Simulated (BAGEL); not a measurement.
**C3H2F4 (SMILES F/C=C/C(F)(F)F) at RI-MP2/6-31G(d) (density fitting with cc-pvqz-jkfit, spherical functions)**

What is the energy change on altering one bond length of C3H2F4 at RI-MP2/6-31G* (density fitting with cc-pvqz-jkfit, spherical functions)? 

The results are computed with BAGEL 1.2.2.

## (1) The molecule

C3H2F4: 9 atoms, total charge 0, spin state singlet. SMILES: `F/C=C/C(F)(F)F`. The shape is that of a PBE0-D4/def2-TZVP optimisation.

Bond lengths: F1–C2 1.325 Å, C2–C3 1.319 Å, C3–C4 1.485 Å, C4–F5 1.341 Å, C4–F6 1.341 Å, C4–F7 1.339 Å, C2–H8 1.083 Å, C3–H9 1.082 Å. Some angles: F1–C2–C3 121.5°, C2–C3–C4 121.6°, C3–C4–F5 111.3°, C3–C4–F6 111.3°, C3–C4–F7 112.7°, F5–C4–F6 106.6°, F5–C4–F7 107.3°, F6–C4–F7 107.3°, F1–C2–H8 113.1°, C3–C2–H8 125.3°.

## (2) A single-point energy at RI-MP2/6-31G(d) (density fitting with cc-pvqz-jkfit, spherical functions)

calc.json reads:

```json
{ "bagel" : [

{
  "title" : "molecule",
  "basis" : "6-31gs.json",
  "df_basis" : "cc-pvqz-jkfit",
  "angstrom" : true,
  "geometry" : [
    { "atom" : "F", "xyz" : [    0.590290,   -2.058840,    1.419150 ] },
    { "atom" : "C", "xyz" : [    0.552520,   -1.156780,    0.448730 ] },
    { "atom" : "C", "xyz" : [   -0.245360,   -0.108770,    0.511630 ] },
    { "atom" : "C", "xyz" : [   -0.289000,    0.902920,   -0.574830 ] },
    { "atom" : "F", "xyz" : [   -1.519290,    1.000270,   -1.099280 ] },
    { "atom" : "F", "xyz" : [    0.030820,    2.122030,   -0.117010 ] },
    { "atom" : "F", "xyz" : [    0.551000,    0.620850,   -1.578300 ] },
    { "atom" : "H", "xyz" : [    1.230340,   -1.380110,   -0.366320 ] },
    { "atom" : "H", "xyz" : [   -0.901340,    0.058430,    1.356220 ] }
  ]
},
{
  "title" : "hf"
},
{
  "title" : "mp2",
  "ncore" : 7
}

]}
```

The basis set 6-31G* is read from a file made from the Basis Set Exchange's data (not shown).

The run is started by

```console
$ BAGEL_NUM_THREADS=1 BAGEL calc.json > calc.out
```

Log:

```text
* using 1 threads per process

  ===============================================================
  ===============================================================

  *** Geometry ***

  { "atom" : "F", "xyz" : [      1.115486,     -3.890644,      2.681805 ] },
  { "atom" : "C", "xyz" : [      1.044111,     -2.185997,      0.847977 ] },
  { "atom" : "C", "xyz" : [     -0.463663,     -0.205546,      0.966841 ] },
  { "atom" : "C", "xyz" : [     -0.546131,      1.706272,     -1.086271 ] },
  { "atom" : "F", "xyz" : [     -2.871042,      1.890236,     -2.077338 ] },
  { "atom" : "F", "xyz" : [      0.058241,      4.010056,     -0.221117 ] },
  { "atom" : "F", "xyz" : [      1.041239,      1.173236,     -2.982555 ] },
  { "atom" : "H", "xyz" : [      2.325006,     -2.608030,     -0.692244 ] },
  { "atom" : "H", "xyz" : [     -1.703286,      0.110417,      2.562884 ] },

  Number of auxiliary basis functions:      844

  Since a DF basis is specified, we compute 2- and 3-index integrals:
    o Being stored without compression. Storage requirement is 0.070 GB

  Number of basis functions:      102
  Number of electrons      :       56

    * METHOD: MOLECULE                             0.90

  *** RHF ***

  === Nuclear Repulsion ===
   319.6507434587

      * DIIS with orbital gradients will be used.

  === RHF iteration (6-31gs.json) ===
      0       -512.17914183          0.02127554           0.24
      1       -512.39110635          0.01360002           0.21
      2       -512.49632224          0.00147507           0.22
      3       -512.49841788          0.00044267           0.25
      4       -512.49861069          0.00012188           0.24
      5       -512.49862802          0.00003314           0.20
      6       -512.49863000          0.00001492           0.20
      7       -512.49863032          0.00000396           0.23
      8       -512.49863035          0.00000190           0.23
      9       -512.49863035          0.00000068           0.27
     10       -512.49863035          0.00000030           0.23
     11       -512.49863035          0.00000009           0.24
     12       -512.49863035          0.00000003           0.25
     13       -512.49863035          0.00000001           0.20
     14       -512.49863035          0.00000000           0.27
    * SCF iteration converged.

    * Permanent dipole moment:
           (   -0.174285,     0.407666,    -0.190445) a.u.

    * METHOD: HF                                   3.92

  *** RHF ***

  === Nuclear Repulsion ===
   319.6507434587

      * DIIS with orbital gradients will be used.

  === RHF iteration (6-31gs.json) ===
      0       -512.49863035          0.00000000           0.29
    * SCF iteration converged.

    * Permanent dipole moment:
           (   -0.174285,     0.407666,    -0.190445) a.u.

  === DF-MP2 calculation ===

    * freezing 7 orbitals
    * 3-index integral transformation done
    * assembly done

      MP2 correlation energy:   -1.0433559989      0.19

      MP2 total energy:       -513.5419863538

    * METHOD: MP2                                  0.72

  ===============================================================
```

Run time: 6 s. Hardware: 1 thread of AMD EPYC 7R43 (Zen 3), shared host; peak memory 0.23 GiB.

## (3) The distorted shape at the same level

calc.json reads:

```json
{ "bagel" : [

{
  "title" : "molecule",
  "basis" : "6-31gs.json",
  "df_basis" : "cc-pvqz-jkfit",
  "angstrom" : true,
  "geometry" : [
    { "atom" : "F", "xyz" : [       0.251385,      -1.947177,       1.826669 ] },
    { "atom" : "C", "xyz" : [       0.213615,      -1.045117,       0.856249 ] },
    { "atom" : "C", "xyz" : [      -0.584265,       0.002893,       0.919149 ] },
    { "atom" : "C", "xyz" : [      -0.627905,       1.014583,      -0.167311 ] },
    { "atom" : "F", "xyz" : [      -1.858195,       1.111933,      -0.691761 ] },
    { "atom" : "F", "xyz" : [      -0.308085,       2.233693,       0.290509 ] },
    { "atom" : "F", "xyz" : [       0.212095,       0.732513,      -1.170781 ] },
    { "atom" : "H", "xyz" : [       1.230340,      -1.380110,      -0.366320 ] },
    { "atom" : "H", "xyz" : [      -1.240245,       0.170093,       1.763739 ] }
  ]
},

{ "title" : "hf" },

{ "title" : "mp2", "ncore" : 7 }

]}
```

The basis set 6-31G* is read from a file made from the Basis Set Exchange's data (not shown).

The run is started by

```console
$ BAGEL_NUM_THREADS=1 BAGEL calc.json > calc.out
```

Log:

```text
* using 1 threads per process

  ===============================================================
  ===============================================================

  *** Geometry ***

  { "atom" : "F", "xyz" : [      0.475049,     -3.679631,      3.451904 ] },
  { "atom" : "C", "xyz" : [      0.403674,     -1.974985,      1.618076 ] },
  { "atom" : "C", "xyz" : [     -1.104101,      0.005467,      1.736940 ] },
  { "atom" : "C", "xyz" : [     -1.186568,      1.917284,     -0.316172 ] },
  { "atom" : "F", "xyz" : [     -3.511480,      2.101249,     -1.307239 ] },
  { "atom" : "F", "xyz" : [     -0.582196,      4.221068,      0.548982 ] },
  { "atom" : "F", "xyz" : [      0.400801,      1.384249,     -2.212455 ] },
  { "atom" : "H", "xyz" : [      2.325006,     -2.608030,     -0.692244 ] },
  { "atom" : "H", "xyz" : [     -2.343723,      0.321429,      3.332984 ] },

  Number of auxiliary basis functions:      844

  Since a DF basis is specified, we compute 2- and 3-index integrals:
    o Being stored without compression. Storage requirement is 0.070 GB

  Number of basis functions:      102
  Number of electrons      :       56

    * METHOD: MOLECULE                             0.92

  *** RHF ***

  === Nuclear Repulsion ===
   317.6229419499

      * DIIS with orbital gradients will be used.

  === RHF iteration (6-31gs.json) ===
      0       -512.07617007          0.02124066           0.23
      1       -512.29230628          0.01364676           0.22
      2       -512.39946463          0.00156785           0.21
      3       -512.40209074          0.00048031           0.26
      4       -512.40236279          0.00016372           0.22
      5       -512.40240127          0.00005215           0.21
      6       -512.40240668          0.00002731           0.21
      7       -512.40240789          0.00000587           0.22
      8       -512.40240795          0.00000258           0.21
      9       -512.40240796          0.00000098           0.20
     10       -512.40240796          0.00000037           0.24
     11       -512.40240796          0.00000012           0.21
     12       -512.40240796          0.00000004           0.21
     13       -512.40240796          0.00000002           0.21
     14       -512.40240796          0.00000000           0.20
    * SCF iteration converged.

    * Permanent dipole moment:
           (   -0.149324,     0.402119,    -0.223517) a.u.

    * METHOD: HF                                   3.69

  *** RHF ***

  === Nuclear Repulsion ===
   317.6229419499

      * DIIS with orbital gradients will be used.

  === RHF iteration (6-31gs.json) ===
      0       -512.40240796          0.00000000           0.20
    * SCF iteration converged.

    * Permanent dipole moment:
           (   -0.149324,     0.402119,    -0.223517) a.u.

  === DF-MP2 calculation ===

    * freezing 7 orbitals
    * 3-index integral transformation done
    * assembly done

      MP2 correlation energy:   -1.0577431249      0.18

      MP2 total energy:       -513.4601510851

    * METHOD: MP2                                  0.62

  ===============================================================
```

Wall time 5.7 s (1 thread of AMD EPYC 7R43 (Zen 3), shared host); peak memory 0.23 GiB.

## (4) What came out

Level: RI-MP2/6-31G* (density fitting with cc-pvqz-jkfit, spherical functions), 7 core orbitals frozen.

| quantity | value |
| --- | --- |
| first shape: total energy | -513.54199 Eh |
| first shape: correlation energy (7 core orbitals frozen) | -1043.4 mEh |
| distorted shape: total energy | -513.46015 Eh |
| distorted shape: correlation energy (7 core orbitals frozen) | -1057.7 mEh |
| energy change with the C2–H8 bond stretched from 1.083 to 1.625 Å | 2.227 eV |

**Reading.** One bond (distorted shape) is far stretched, which a spin-restricted single reference describes badly; perturbation theory on it can break down and give far too much correlation. With the C2–H8 bond stretched from 1.083 to 1.625 Å the energy rises by 2.23 eV (51 kcal/mol). The first shape isn't relaxed at this level, so the change isn't measured from a minimum. A restricted reference can't describe the breaking bond well at this length.
